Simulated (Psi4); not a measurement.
**PBE/6-31G(d) (spherical functions, sweep point 5) run of CuPH4 (Cu(PH3)H)**

Aim: the vertical ionisation energy of CuPH4 (Cu(PH3)H) at PBE/6-31G* (spherical functions, sweep point 5), from 2 runs. Input form: a Python script.

Program for the calculation: Psi4 1.11.

4 further runs of the same task are left out: 4 set aside as unsound or not needed.

### 1 The system as given

The species is CuPH4 (6 atoms), meant as a singlet with charge 0. As SMILES, `[H][Cu]<-[PH3]`. Geometry: a GFN2-xTB relaxation, a rough one for these elements and not checked as a minimum.

Bond lengths: Cu1–P2 2.233 Å, P2–H3 1.384 Å, P2–H4 1.384 Å, P2–H5 1.383 Å, Cu1–H6 1.489 Å. Angles: Cu1–P2–H3 121.5°, Cu1–P2–H4 121.4°, Cu1–P2–H5 122.2°, P2–Cu1–H6 179.7°, H3–P2–H4 94.9°, H3–P2–H5 95.0°, H4–P2–H5 94.9°.

### 2 The energy at PBE/6-31G(d) (spherical functions, sweep point 5)

job.py reads:

```python
import psi4

psi4.set_memory(1600000000)
psi4.set_num_threads(1)
psi4.set_output_file('run.log', False)

m = psi4.geometry("""
Cu     0.00459203     0.02186413    -3.03159314
P      0.00389284     0.00260782     1.18899678
H      1.44548931    -1.70583688     2.54718074
H     -2.18903985    -0.42286401     2.55101688
H      0.73943094     2.08238370     2.58994524
H     -0.00436527     0.02184523    -5.84554651
units au
symmetry c1
""")

psi4.set_options(dict(reference='rks', puream=True, scf_type='pk', dft_radial_points=75, dft_spherical_points=302))

energy_value, wavefunction = psi4.energy('pbe/6-31G*', return_wfn=True)
print(f'pbe/6-31G* energy: {energy_value:.10f} Eh')
```

Started as:

```console
python job.py
```

run.log:

```text
[...]
  Running in c1 symmetry.
[...]
  Nuclear repulsion =  148.284566533657596
[...]
  Multiplicity = 1
[...]
  Nalpha       = 24
  Nbeta        = 24
[...]
    Number of basis functions: 60
[...]
   @RKS iter   1: -1980.35300484302138    1.05494e+00   5.54722e-02 ADIIS/DIIS
[...]
   @RKS iter  12: -1983.48302605096183   -3.91583e-09   2.52299e-07 DIIS
[...]
    Orbital Energies [Eh]
    ---------------------
    Doubly Occupied:
       1A   -321.461029     2A    -76.329981     3A    -38.265254
       4A    -33.569730     5A    -33.554633     6A    -33.554600
       7A     -6.341229     8A     -4.557752     9A     -4.557749
      10A     -4.554079    11A     -4.069170    12A     -2.623318
      13A     -2.594532    14A     -2.594475    15A     -0.636272
      16A     -0.388341    17A     -0.388068    18A     -0.344020
      19A     -0.235375    20A     -0.166637    21A     -0.165159
      22A     -0.165043    23A     -0.136884    24A     -0.136883
[...]
  @RKS Final Energy: -1983.48302605096183
   => Energetics <=
    Nuclear Repulsion Energy =            148.2845665336575962
    One-Electron Energy =               -3056.4660576099186073
    Two-Electron Energy =                1016.2141014944280641
    DFT Exchange-Correlation Energy =     -91.5156364691290918
    Empirical Dispersion Energy =           0.0000000000000000
    VV10 Nonlocal Energy =                  0.0000000000000000
    Total Energy =                      -1983.4830260509618256
[...]
 Multipole Moments:
 ------------------------------------------------------------------------------------
     Multipole            Electronic (a.u.)      Nuclear  (a.u.)        Total (a.u.)
 ------------------------------------------------------------------------------------
 L = 1.  Multiply by 2.5417464519 to convert [e a0] to [Debye]
 Dipole X            :          0.0160769           -0.0134622            0.0026147
 Dipole Y            :          0.0489588           -0.0531562           -0.0041974
 Dipole Z            :         -4.6037370            6.3051960            1.7014590
 Magnitude           :                                                    1.7014662
[...]
```

On the terminal:

```text
pbe/6-31G* energy: -1983.4830260510 Eh
```

Wall time 4.8 s (1 thread of Intel Xeon Platinum 8488C (Sapphire Rapids), shared host); peak memory 0.43 GiB.

### 3 The doublet cation at the same level

job.py reads:

```python
import psi4

psi4.set_memory(1600000000)
psi4.set_num_threads(1)
psi4.core.set_output_file('output.dat', False)

m = psi4.geometry("""
1 2
Cu     0.00459203     0.02186413    -3.03159314
P      0.00389284     0.00260782     1.18899678
H      1.44548931    -1.70583688     2.54718074
H     -2.18903985    -0.42286401     2.55101688
H      0.73943094     2.08238370     2.58994524
H     -0.00436527     0.02184523    -5.84554651
units bohr
symmetry c1
""")

psi4.set_options({
    'basis': '6-31G*',
    'reference': 'uks',
    'puream': True,
    'scf_type': 'pk',
    'dft_radial_points': 75,
    'dft_spherical_points': 302,
    'maxiter': 150,
})

e_tot = psi4.energy('pbe', molecule=m)
print(f'pbe energy: {e_tot:.10f} Eh')
```

Started as:

```console
python job.py
```

output.dat:

```text
[...]
  Running in c1 symmetry.
[...]
  Nuclear repulsion =  148.284566533657596
[...]
  Multiplicity = 2
[...]
  Nalpha       = 24
  Nbeta        = 23
[...]
    Number of basis functions: 60
[...]
   @UKS iter   1: -1979.74408918181848    1.66385e+00   5.56586e-02 DIIS/ADIIS
[...]
   @UKS iter  14: -1983.19067400529025   -3.52352e-08   8.21664e-07 DIIS
[...]
   @S^2 Observed:                7.506966773E-01
[...]
    Orbital Energies [Eh]
    ---------------------
    Alpha Occupied:
       1A   -321.773688     2A    -76.524070     3A    -38.582143
       4A    -33.893791     5A    -33.865990     6A    -33.865966
       7A     -6.539494     8A     -4.755313     9A     -4.755308
      10A     -4.752879    11A     -4.392652    12A     -2.962018
      13A     -2.909218    14A     -2.909163    15A     -0.832640
      16A     -0.591429    17A     -0.578752    18A     -0.578533
      19A     -0.506921    20A     -0.475333    21A     -0.475293
      22A     -0.467556    23A     -0.449111    24A     -0.449105
    Alpha Virtual:
      25A     -0.257268    26A     -0.257044    27A     -0.211460
[...]
  @UKS Final Energy: -1983.19067400529025
   => Energetics <=
    Nuclear Repulsion Energy =            148.2845665336575962
    One-Electron Energy =               -3043.7371588095002153
    Two-Electron Energy =                1003.5253531942355494
    DFT Exchange-Correlation Energy =     -91.2634349236832207
    Empirical Dispersion Energy =           0.0000000000000000
    VV10 Nonlocal Energy =                  0.0000000000000000
    Total Energy =                      -1983.1906740052902478
[...]
 Multipole Moments:
 ------------------------------------------------------------------------------------
     Multipole            Electronic (a.u.)      Nuclear  (a.u.)        Total (a.u.)
 ------------------------------------------------------------------------------------
 L = 1.  Multiply by 2.5417464519 to convert [e a0] to [Debye]
 Dipole X            :          0.0140725           -0.0134622            0.0006103
 Dipole Y            :          0.0494320           -0.0531562           -0.0037242
 Dipole Z            :         -5.4249430            6.3051960            0.8802530
 Magnitude           :                                                    0.8802611
[...]
```

On the terminal:

```text
pbe energy: -1983.1906740053 Eh
```

Run time: 6.6 s. Hardware: 1 thread of Intel Xeon Platinum 8488C (Sapphire Rapids), shared host; peak memory 0.43 GiB.

### 4 Summary of results

At PBE/6-31G* (spherical functions, sweep point 5):

| quantity | value |
| --- | --- |
| singlet CuPH4: total energy | -1983.48303 Eh |
| singlet CuPH4: dipole moment | 4.32 D |
| singlet CuPH4: HOMO energy | -3.72 eV |
| singlet CuPH4: LUMO energy | -1.33 eV |
| singlet CuPH4: HOMO–LUMO gap | 2.40 eV |
| doublet cation: total energy | -1983.19067 Eh |
| doublet cation: HOMO energy (highest over α and β) | -11.81 eV |
| doublet cation: LUMO energy (lowest over α and β) | -11.59 eV |
| doublet cation: ⟨S²⟩ | 0.751 |
| vertical ionisation energy (to the doublet cation) | 7.955 eV |

The vertical ionisation energy comes to 7.96 eV (768 kJ/mol). −ε(HOMO) before ionisation, 3.72 eV, is 4.23 eV below this ionisation energy.
